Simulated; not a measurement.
# Br₂Si with the probe Na+: a probe moved round a molecule

How does the energy of Br₂Si with the probe Na+ change over two coordinates at once? A grid of runs gives the map.

Method: RKS BHLYP-D4/def2-SVP; program: unnamed code.

### Step 1. The starting structure

3 atoms, charge 0, spin multiplicity 1.

Atoms are counted from 1 here; the program's logs count them from 0.

Bond lengths: Si1–Br2 2.259 Å, Si1–Br3 2.260 Å. Angles: Br2–Si1–Br3 100.2°.

As a file:

```
Si    0.0055   -0.0071   -0.9662
Br    1.7306   -0.0190    0.4921
Br   -1.7361    0.0261    0.4741
```

### Step 2. Geometry optimisation

input.yaml reads:

```yaml
crystal:
  periodic: [false, false, false]
  atoms:
    - { symbol: Si, position_ang: [0.00549, -0.00708, -0.96619] }
    - { symbol: Br, position_ang: [1.73057, -0.01901, 0.49212] }
    - { symbol: Br, position_ang: [-1.73606, 0.02609, 0.47408] }
basis:
  gaussian: { orbitals: def2-SVP }
hamiltonian:
  xc: { name: BHLYP }
  dispersion: d4
output:
  forces: true
relax:
  f_tol: 0.003
  max_steps: 120
```

The run is started by

```bash
$ dft run input.yaml --threads 1 --pin off --max-ram 2560MiB --backend cpu --events-out ev --progress --plain --runs-dir out
```

Standard output (excerpt; [...] marks lines left out):

```text
Warning: RAYON_NUM_THREADS=1 ignored (pool sized by the plan → 1); use --threads N
[...]
Functional definition: BHLYP
[...]
832 factors; integrals over basis functions are off by at most 1.1e-4 eV
[...]
mean field -147951.76676212 eV, -5437.1271431986 hartree, gradient 4.6e-5 eV, S^2 0.000000; 0 other end points of the search recorded, 0 dependent functions left out
[...]
reference -147951.76691045 eV, -5437.1271486494 hartree; 42, 42 occupied and 40, 40 virtual orbitals, 832 factors
relax step   1: F+E_penalty+E_count = -147951.96130547 eV  Δ(F+E_penalty+E_count) = +0.000e0 eV  max|allowed force component| = 2.121e-1 eV/Å  Δτ_max = 0.0000 Å  (26 SCF iters, accepted)
[...]
relax step   4: F+E_penalty+E_count = -147951.96471679 eV  Δ(F+E_penalty+E_count) = -6.691e-6 eV  max|allowed force component| = 4.983e-3 eV/Å  Δτ_max = 0.0011 Å  (21 SCF iters, accepted)
[...]
relax step   5: F+E_penalty+E_count = -147951.96471771 eV  Δ(F+E_penalty+E_count) = -9.171e-7 eV  max|allowed force component| = 2.582e-5 eV/Å  Δτ_max = 0.0002 Å  (20 SCF iters, accepted)
832 factors; integrals over basis functions are off by at most 1.1e-4 eV
mean field -147951.77113007 eV, -5437.1273037178 hartree, gradient 2.6e-5 eV, S^2 0.000000; 1 other end points of the search recorded, 0 dependent functions left out
[...]
reference -147951.77127842 eV, -5437.1273091695 hartree; 42, 42 occupied and 40, 40 virtual orbitals, 832 factors
Total energy: -147951.96486606 eV, -5437.1344233839 hartree
Atom 0 at     0.004935    -0.006925    -0.945773 Å, force    -0.000013     0.000000    -0.000010 eV/Å
Atom 1 at     1.748696    -0.019318     0.482194 Å, force     0.000026    -0.000000     0.000010 eV/Å
Atom 2 at    -1.753631     0.026243     0.463589 Å, force    -0.000012     0.000000    -0.000001 eV/Å
Dipole moment:     0.001187    -0.001663    -0.227134 e Å
```

Run time: 16 s. Hardware: 1 thread of Arm Neoverse V1, shared host; peak memory 0.18 GiB.

Relaxation path:

| step | energy from step 1 (eV) | largest force component (eV/Å) |
| --- | --- | --- |
| 1 | 0.0000 | 0.2121 |
| 2 | -0.0011 | 0.0862 |
| 3 | -0.0034 | 0.0140 |
| 4 | -0.0034 | 0.0050 |
| 5 | -0.0034 | 0.0000 |

Bond lengths before and after, largest changes first:

| bond | before (Å) | after (Å) | change (Å) |
| --- | --- | --- | --- |
| Si1–Br3 | 2.260 | 2.254 | -0.006 |
| Si1–Br2 | 2.259 | 2.254 | -0.005 |

### Step 3. Setting up the map

The probe is moved over the molecule's main plane (x and y are the axes of that plane, centred on the molecule).

First coordinate, x of the probe's Na atom: 11 values from −4.65 Å. Second coordinate, y of the probe's Na atom: 11 values from −4.65 Å.

Nothing else is relaxed (molecule and probe rigid). Energies count from molecule and probe far apart, each relaxed in its own basis (no counterpoise correction). Points are written as (first, second).

The probe Na+ moves over a plane: the molecule's main plane. The molecule is turned into the frame of its main axes, as the inputs below show.

Of the runs on the grid, 1 are shown in the steps below; the others differ only in the two coordinates.

### Step 4. Grid point (0.00 Å, 2.79 Å)

input.yaml reads:

```yaml
crystal:
  periodic: [false, false, false]
  atoms:
    - { symbol: Si, position_ang: [-1.0e-06, -0.945815, 0.0] }
    - { symbol: Br, position_ang: [-1.751336, 0.472908, 0.0] }
    - { symbol: Br, position_ang: [1.751337, 0.472907, 0.0] }
    - { symbol: Na, position_ang: [0.0, 2.79, 0.0] }
total_charge: 1
basis:
  gaussian: { orbitals: def2-SVP }
hamiltonian:
  xc: { name: BHLYP }
  dispersion: d4
output:
  forces: true
```

The run is started by

```bash
$ dft run input.yaml --threads 1 --pin off --max-ram 2560MiB --backend cpu --events-out ev --progress --plain --runs-dir out
```

Standard output (excerpt; [...] marks lines left out):

```text
Warning: RAYON_NUM_THREADS=1 ignored (pool sized by the plan → 1); use --threads N
[...]
[... 1 set-up line as earlier in the session ...]
[...]
907 factors; integrals over basis functions are off by at most 8.8e-4 eV
[...]
mean field -152361.39880706 eV, -5599.1781318941 hartree, gradient 2.7e-5 eV, S^2 0.000000; 0 other end points of the search recorded, 0 dependent functions left out
[...]
reference -152361.39898557 eV, -5599.1781384541 hartree; 47, 47 occupied and 50, 50 virtual orbitals, 907 factors
Total energy: -152361.67873773 eV, -5599.1884191566 hartree
Atom 0 at    -0.000001    -0.945815     0.000000 Å, force    -0.000000    -1.108555    -0.000000 eV/Å
Atom 1 at    -1.751336     0.472908     0.000000 Å, force    -0.390334     0.542629     0.000000 eV/Å
Atom 2 at     1.751337     0.472907     0.000000 Å, force     0.390334     0.542628    -0.000000 eV/Å
Atom 3 at     0.000000     2.790000     0.000000 Å, force     0.000000     0.023298     0.000000 eV/Å
Dipole moment:     0.000000     1.326569     0.000000 e Å
```

Run time: 5.7 s. Hardware: 1 thread of Arm Neoverse V1, shared host; peak memory 0.22 GiB.

Energy on the map's scale: −23.1 kcal/mol.

### Step 5. The map

43 points were computed, 38 more follow by symmetry, and 40 have no value (skipped by design, atoms too close, or no result). Energies in kcal/mol, from molecule and probe far apart, each relaxed in its own basis (no counterpoise correction):

| y of the probe's Na atom (Å) ↓, x of the probe's Na atom (Å) → | −4.65 | −3.72 | −2.79 | −1.86 | −0.93 | 0.00 | 0.93 | 1.86 | 2.79 | 3.72 | 4.65 |
| --- | --- | --- | --- | --- | --- | --- | --- | --- | --- | --- | --- |
| 4.65 | −3.8 | −5.7 | −7.8 | −9.4 | −10.3 | −10.5 | −10.3 | −9.4 | −7.8 | −5.7 | −3.8 |
| 3.72 | −6.3 | −10.0 | −13.6 | −15.7 | −17.9 | −19.3 | −17.9 | −15.7 | −13.6 | −10.0 | −6.3 |
| 2.79 | −9.8 | −13.3 | −12.8 | −6.6 | −15.4 | −23.1 | −15.4 | −6.6 | −12.8 | −13.3 | −9.8 |
| 1.86 | −12.1 | −7.9 | – | – | – | – | – | – | – | −7.9 | −12.1 |
| 0.93 | −13.7 | – | – | – | – | – | – | – | – | – | −13.7 |
| 0.00 | −14.5 | – | – | – | – | – | – | – | – | – | −14.5 |
| −0.93 | −13.7 | −8.9 | – | – | – | – | – | – | – | −8.9 | −13.7 |
| −1.86 | −10.9 | −13.7 | −8.6 | – | – | – | – | – | −8.6 | −13.7 | −10.9 |
| −2.79 | −6.1 | −10.2 | −10.4 | −5.7 | – | – | – | −5.7 | −10.4 | −10.2 | −6.1 |
| −3.72 | −2.7 | −4.8 | −7.9 | −10.7 | −9.2 | −8.0 | −9.2 | −10.7 | −7.9 | −4.8 | −2.7 |
| −4.65 | −0.9 | −1.7 | −3.3 | −5.6 | −8.0 | −9.0 | −8.0 | −5.6 | −3.3 | −1.7 | −0.9 |

On the same grid, largest force on an atom (eV/Å):

```
y of the probe's Na atom (Å) ↓, x of the probe's Na atom (Å) →  −4.65  −3.72  −2.79  −1.86  −0.93  0.00  0.93  1.86  2.79  3.72  4.65
                                                          4.65   0.62   0.75   0.83   0.81   0.66  0.47  0.66  0.81  0.83  0.75  0.62
                                                          3.72   0.88   1.12   1.11   1.08   0.85  0.66  0.85  1.08  1.11  1.12  0.88
                                                          2.79   1.20   1.46   1.75   2.61   1.50  1.11  1.50  2.61  1.75  1.46  1.20
                                                          1.86   1.42   1.95      –      –      –     –     –     –     –  1.95  1.42
                                                          0.93   1.63      –      –      –      –     –     –     –     –     –  1.63
                                                          0.00   1.63      –      –      –      –     –     –     –     –     –  1.63
                                                         −0.93   1.40   1.95      –      –      –     –     –     –     –  1.95  1.40
                                                         −1.86   1.05   1.42   1.91      –      –     –     –     –  1.91  1.42  1.05
                                                         −2.79   0.76   0.89   1.27   2.52      –     –     –  2.52  1.27  0.89  0.76
                                                         −3.72   0.57   0.63   0.79   1.39   1.79  2.23  1.79  1.39  0.79  0.63  0.57
                                                         −4.65   0.45   0.51   0.60   0.72   0.84  0.91  0.84  0.72  0.60  0.51  0.45
```

### Step 6. Results

| quantity | value |
| --- | --- |
| lowest point | (0.00 Å, 2.79 Å) [nearest 2 Br at 2.90 Å], −23.1 kcal/mol |
| highest computed point (blank points may lie higher) | (−4.65 Å, −4.65 Å), 22.2 kcal/mol above the lowest |
| largest force on an atom (eV/Å) | 0.45 at (−4.65 Å, −4.65 Å) to 2.61 at (−1.86 Å, 2.79 Å); 1.11 at the lowest point |
| time for the whole task | 5.1 min on 1 thread, shared host |

What this shows: The lowest computed point is at (0.00 Å, 2.79 Å) [nearest 2 Br at 2.90 Å], −23.1 kcal/mol from molecule and probe far apart, each relaxed in its own basis (no counterpoise correction). The grid is coarse, so the true minimum lies between grid points and may sit elsewhere than the lowest one. The highest computed point, (−4.65 Å, −4.65 Å), lies 22.2 kcal/mol above the lowest. Between some neighbouring points the energy changes steeply; a change of electronic state there was not ruled out. Without a counterpoise correction the wells come out somewhat too deep.
